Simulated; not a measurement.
# CH5BN2 (SMILES B1NCN1), step by step, part 2 of 2

The steps go on from the part before.

## 6. All runs side by side

```
run                                                       level  broken bond      task   partner  energy (Eh)  wall time
  1      B3LYP/def2-SVP (paw set gaussian, start density atoms)            –  optimise      base  -175.365504       12 s
  2     UB3LYP/def2-SVP (paw set gaussian, start density atoms)            –  optimise    cation  -175.047375       35 s
  3     UB3LYP/def2-SVP (paw set gaussian, start density atoms)            –  optimise     anion  -175.280593       96 s
  4     UB3LYP/def2-SVP (paw set gaussian, start density atoms)       (8, 3)  optimise  fragment  -174.709530       51 s
  5     UB3LYP/def2-SVP (paw set gaussian, start density atoms)       (5, 1)  optimise  fragment  -174.685712       31 s
  6     UB3LYP/def2-SVP (paw set gaussian, start density atoms)       (9, 4)  optimise  fragment  -174.685828       65 s
  7        PBE/def2-SVP (paw set gaussian, start density atoms)            –    energy      base  -175.134573      1.8 s
  8       UPBE/def2-SVP (paw set gaussian, start density atoms)            –    energy    cation  -174.819629      4.8 s
  9       UPBE/def2-SVP (paw set gaussian, start density atoms)            –    energy     anion  -175.051471      3.9 s
 10       UPBE/def2-SVP (paw set gaussian, start density atoms)       (8, 3)    energy  fragment    -0.498629     0.08 s
 11       UPBE/def2-SVP (paw set gaussian, start density atoms)       (8, 3)    energy  fragment  -174.486396        3 s
 12       UPBE/def2-SVP (paw set gaussian, start density atoms)       (5, 1)    energy  fragment    -0.498629     0.08 s
 13       UPBE/def2-SVP (paw set gaussian, start density atoms)       (5, 1)    energy  fragment  -174.463353        3 s
 14       UPBE/def2-SVP (paw set gaussian, start density atoms)       (9, 4)    energy  fragment    -0.498629     0.08 s
 15       UPBE/def2-SVP (paw set gaussian, start density atoms)       (9, 4)    energy  fragment  -174.458115      4.2 s
 16      B3LYP/def2-SVP (paw set gaussian, start density atoms)            –    energy      base  -175.365501      1.9 s
 17     UB3LYP/def2-SVP (paw set gaussian, start density atoms)            –    energy    cation  -175.047371      4.5 s
 18     UB3LYP/def2-SVP (paw set gaussian, start density atoms)            –    energy     anion  -175.280590      3.9 s
 19     UB3LYP/def2-SVP (paw set gaussian, start density atoms)       (8, 3)    energy  fragment    -0.501259     0.08 s
 20     UB3LYP/def2-SVP (paw set gaussian, start density atoms)       (8, 3)    energy  fragment  -174.709526      3.6 s
 21     UB3LYP/def2-SVP (paw set gaussian, start density atoms)       (5, 1)    energy  fragment    -0.501259     0.08 s
 22     UB3LYP/def2-SVP (paw set gaussian, start density atoms)       (5, 1)    energy  fragment  -174.685709      3.6 s
 23     UB3LYP/def2-SVP (paw set gaussian, start density atoms)       (9, 4)    energy  fragment    -0.501259     0.08 s
 24     UB3LYP/def2-SVP (paw set gaussian, start density atoms)       (9, 4)    energy  fragment  -174.685824      4.2 s
 25         HF/def2-SVP (paw set gaussian, start density atoms)            –    energy      base  -174.253275     0.44 s
 26        UHF/def2-SVP (paw set gaussian, start density atoms)            –    energy    cation  -173.969102      3.9 s
 27        UHF/def2-SVP (paw set gaussian, start density atoms)            –    energy     anion  -174.148079      1.2 s
 28        UHF/def2-SVP (paw set gaussian, start density atoms)       (8, 3)    energy  fragment    -0.499278     0.04 s
 29        UHF/def2-SVP (paw set gaussian, start density atoms)       (8, 3)    energy  fragment  -173.626619     0.91 s
 30        UHF/def2-SVP (paw set gaussian, start density atoms)       (5, 1)    energy  fragment    -0.499278     0.04 s
 31        UHF/def2-SVP (paw set gaussian, start density atoms)       (5, 1)    energy  fragment  -173.608743     0.95 s
 32        UHF/def2-SVP (paw set gaussian, start density atoms)       (9, 4)    energy  fragment    -0.499278     0.04 s
 33        UHF/def2-SVP (paw set gaussian, start density atoms)       (9, 4)    energy  fragment  -173.614831        2 s
 34        MP2/def2-SVP (paw set gaussian, start density atoms)            –    energy      base  -174.807044     0.93 s
 35       UMP2/def2-SVP (paw set gaussian, start density atoms)            –    energy    cation  -174.484577      2.8 s
 36       UMP2/def2-SVP (paw set gaussian, start density atoms)            –    energy     anion  -174.710616      1.3 s
 38       UMP2/def2-SVP (paw set gaussian, start density atoms)       (8, 3)    energy  fragment  -174.152376      1.1 s
 39        UHF/def2-SVP (paw set gaussian, start density atoms)       (5, 1)    energy  fragment    -0.499278     0.04 s
 40       UMP2/def2-SVP (paw set gaussian, start density atoms)       (5, 1)    energy  fragment  -174.136974      1.1 s
 41        UHF/def2-SVP (paw set gaussian, start density atoms)       (9, 4)    energy  fragment    -0.499278     0.04 s
 42       UMP2/def2-SVP (paw set gaussian, start density atoms)       (9, 4)    energy  fragment  -174.125846      1.9 s
 43    wB97M-V/def2-SVP (paw set gaussian, start density atoms)            –    energy      base  -175.283649      8.7 s
 44  U-wB97M-V/def2-SVP (paw set gaussian, start density atoms)            –    energy    cation  -174.960184       28 s
 45  U-wB97M-V/def2-SVP (paw set gaussian, start density atoms)            –    energy     anion  -175.192120       18 s
 46  U-wB97M-V/def2-SVP (paw set gaussian, start density atoms)       (8, 3)    energy  fragment    -0.491712      0.2 s
 47  U-wB97M-V/def2-SVP (paw set gaussian, start density atoms)       (8, 3)    energy  fragment  -174.630912       14 s
 48  U-wB97M-V/def2-SVP (paw set gaussian, start density atoms)       (5, 1)    energy  fragment    -0.491712      0.2 s
 49  U-wB97M-V/def2-SVP (paw set gaussian, start density atoms)       (5, 1)    energy  fragment  -174.607952       14 s
 50  U-wB97M-V/def2-SVP (paw set gaussian, start density atoms)       (9, 4)    energy  fragment    -0.491712      0.2 s
 51  U-wB97M-V/def2-SVP (paw set gaussian, start density atoms)       (9, 4)    energy  fragment  -174.606681       20 s
 52    CCSD(T)/def2-SVP (paw set gaussian, start density atoms)            –    energy      base  -174.861547      6.3 s
 53   UCCSD(T)/def2-SVP (paw set gaussian, start density atoms)            –    energy    cation  -174.550411       22 s
 54   UCCSD(T)/def2-SVP (paw set gaussian, start density atoms)            –    energy     anion  -174.767564       26 s
 55        UHF/def2-SVP (paw set gaussian, start density atoms)       (8, 3)    energy  fragment    -0.499278     0.04 s
 56   UCCSD(T)/def2-SVP (paw set gaussian, start density atoms)       (8, 3)    energy  fragment  -174.206133       16 s
 57        UHF/def2-SVP (paw set gaussian, start density atoms)       (5, 1)    energy  fragment    -0.499278     0.06 s
 58   UCCSD(T)/def2-SVP (paw set gaussian, start density atoms)       (5, 1)    energy  fragment  -174.187090       17 s
 60   UCCSD(T)/def2-SVP (paw set gaussian, start density atoms)       (9, 4)    energy  fragment  -174.185587       19 s
 61     r2SCAN/def2-SVP (paw set gaussian, start density atoms)            –    energy      base  -175.254075      3.9 s
 62   U-r2SCAN/def2-SVP (paw set gaussian, start density atoms)            –    energy    cation  -174.938126       11 s
 63   U-r2SCAN/def2-SVP (paw set gaussian, start density atoms)            –    energy     anion  -175.173447      7.2 s
 64   U-r2SCAN/def2-SVP (paw set gaussian, start density atoms)       (8, 3)    energy  fragment    -0.499209     0.32 s
 65   U-r2SCAN/def2-SVP (paw set gaussian, start density atoms)       (8, 3)    energy  fragment  -174.604850      6.6 s
 66   U-r2SCAN/def2-SVP (paw set gaussian, start density atoms)       (5, 1)    energy  fragment    -0.499209     0.32 s
 67   U-r2SCAN/def2-SVP (paw set gaussian, start density atoms)       (5, 1)    energy  fragment  -174.583176      6.3 s
 68   U-r2SCAN/def2-SVP (paw set gaussian, start density atoms)       (9, 4)    energy  fragment    -0.499209     0.33 s
 69   U-r2SCAN/def2-SVP (paw set gaussian, start density atoms)       (9, 4)    energy  fragment  -174.577662      8.1 s
```

## 7. Summary of results

This closing draws on all 2 parts.

| quantity | value |
| --- | --- |
| CH4BN2, run 69: total energy | -174.57766 Eh |
| CH4BN2, run 69: ⟨S²⟩ | 0.758 |
| adiabatic electron affinity (to the doublet anion, shapes relaxed at B3LYP/def2-SVP, no zero-point term), CCSD(T)/def2-SVP | -2.557 eV |
| dissociation energy of the H5–B1 bond into doublet H and doublet CH4BN2 (shapes relaxed at B3LYP/def2-SVP, no zero-point term), B3LYP/def2-SVP | 4.858 eV |
| dissociation energy of the H8–C3 bond into doublet H and doublet CH4BN2 (shapes relaxed at B3LYP/def2-SVP, no zero-point term), HF/def2-SVP | 3.466 eV |
| dissociation energy of the H8–C3 bond into doublet H and doublet CH4BN2 (shapes relaxed at B3LYP/def2-SVP, no zero-point term), r2SCAN/def2-SVP | 4.082 eV |
| adiabatic ionisation energy (to the doublet cation, no zero-point term), B3LYP/def2-SVP | 8.657 eV |
| adiabatic ionisation energy (to the doublet cation, shapes relaxed at B3LYP/def2-SVP, no zero-point term), HF/def2-SVP | 7.733 eV |
| adiabatic ionisation energy (to the doublet cation, shapes relaxed at B3LYP/def2-SVP, no zero-point term), wB97M-V/def2-SVP | 8.802 eV |
| adiabatic ionisation energy (to the doublet cation, shapes relaxed at B3LYP/def2-SVP, no zero-point term), r2SCAN/def2-SVP | 8.597 eV |

In words: At CCSD(T)/def2-SVP: the adiabatic electron affinity (to the doublet anion, shapes relaxed at B3LYP/def2-SVP, no zero-point term) is −2.56 eV (−247 kJ/mol). A negative value puts this state of the anion above the relaxed parent: the electron is not bound at this level, and such a value depends on the basis. At B3LYP/def2-SVP: the dissociation energy of the H5–B1 bond into doublet H and doublet CH4BN2 (shapes relaxed at B3LYP/def2-SVP, no zero-point term) is 4.86 eV (112 kcal/mol). At HF/def2-SVP: the dissociation energy of the H8–C3 bond into doublet H and doublet CH4BN2 (shapes relaxed at B3LYP/def2-SVP, no zero-point term) is 3.47 eV (334 kJ/mol). At r2SCAN/def2-SVP: the dissociation energy of the H8–C3 bond into doublet H and doublet CH4BN2 (shapes relaxed at B3LYP/def2-SVP, no zero-point term) is 4.08 eV (94 kcal/mol). At B3LYP/def2-SVP: the adiabatic ionisation energy (to the doublet cation, no zero-point term) is 8.66 eV (835 kJ/mol). Totals of different functionals can't be ranked against each other. Spin contamination of the reference: run 26 ⟨S²⟩ = 0.89, run 35 ⟨S²⟩ = 0.89, run 53 ⟨S²⟩ = 0.89. All runs together took 10 min, the longest 96 s.

Hardware used for the timed runs behind this: one thread of Arm Neoverse V1. The hosts were shared with other jobs. The program was a development build.
